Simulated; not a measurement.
# CS2: the cost of one run

Computed with an electronic-structure code (DFT r2SCAN, scalar-relativistic, plane waves, PAW, unless a step's input says otherwise).

8 further runs of the same task are left out: 2 that didn't finish, 6 set aside as unsound or not needed.

## Step 1: The structure to begin with

The structure is trigonal, space group P-3m1 (No. 164). Conventional cell: a = 3.673 Å, b = 3.673 Å, c = 6.275 Å, α = 90.00°, β = 90.00°, γ = 120.00°. Around Sn (site symmetry -3m) lie 6 S at 2.58 Å. Around S (site symmetry 3m) lie 3 Sn at 2.58 Å.

As a file:

```cif
data_structure
_symmetry_space_group_name_H-M 'P 1'
_symmetry_Int_Tables_number 1
_cell_length_a 3.6734
_cell_length_b 3.6734
_cell_length_c 6.2753
_cell_angle_alpha 90.000
_cell_angle_beta 90.000
_cell_angle_gamma 120.000
_cell_volume 73.33
loop_
_atom_site_label
_atom_site_type_symbol
_atom_site_fract_x
_atom_site_fract_y
_atom_site_fract_z
_atom_site_occupancy
Sn1 Sn 0.00000 0.00000 0.00000 1
S1 S 0.33333 0.66667 0.23297 1
S2 S 0.66667 0.33333 0.76703 1
```

It goes back to an entry of the Materials Project.

It is the result of an earlier relaxation at this level (volume 24.44 Å³/atom; gap on the mesh: 1.90 eV).

## Step 2: Swap Sn → C

CS2 starts from the relaxed positions of SnS2, with all lengths scaled by 0.879, a guess from tabulated radii.

## Step 3: Quick check of gap, pressure and forces (CS2)

File input.yaml:

```yaml
crystal:
  lattice:
    - [3.2298447273, 0.0, 0.0]
    - [-1.6149223637, 2.7971275841, 0.0]
    - [0.0, 0.0, 5.5175398442]
  atoms:
    - { symbol: C, position: [0.0, 0.0, 0.0] }
    - { symbol: S, position: [0.3333333333, 0.6666666667, 0.2329656583] }
    - { symbol: S, position: [0.6666666667, 0.3333333333, 0.7670343417] }
basis:
  ecutwfc: 500
kpoints:
  mp_grid: { grid: [6, 6, 4] }
hamiltonian:
  xc: r2scan
scf:
  occupations: { method: gaussian, width: 0.1 }
output:
  forces: true
  stress: true
  eigenvalues: true
```

On the command line:

```
$ dft run input.yaml --threads 1 --pin off --max-ram 2560MiB --backend cpu --events-out ev --progress --plain --runs-dir out
```

Q: Estimate wall time and peak memory on 1 thread of Intel Xeon at 2.70GHz, shared host.

About 3.3 s, with a peak of 0.41 GiB.
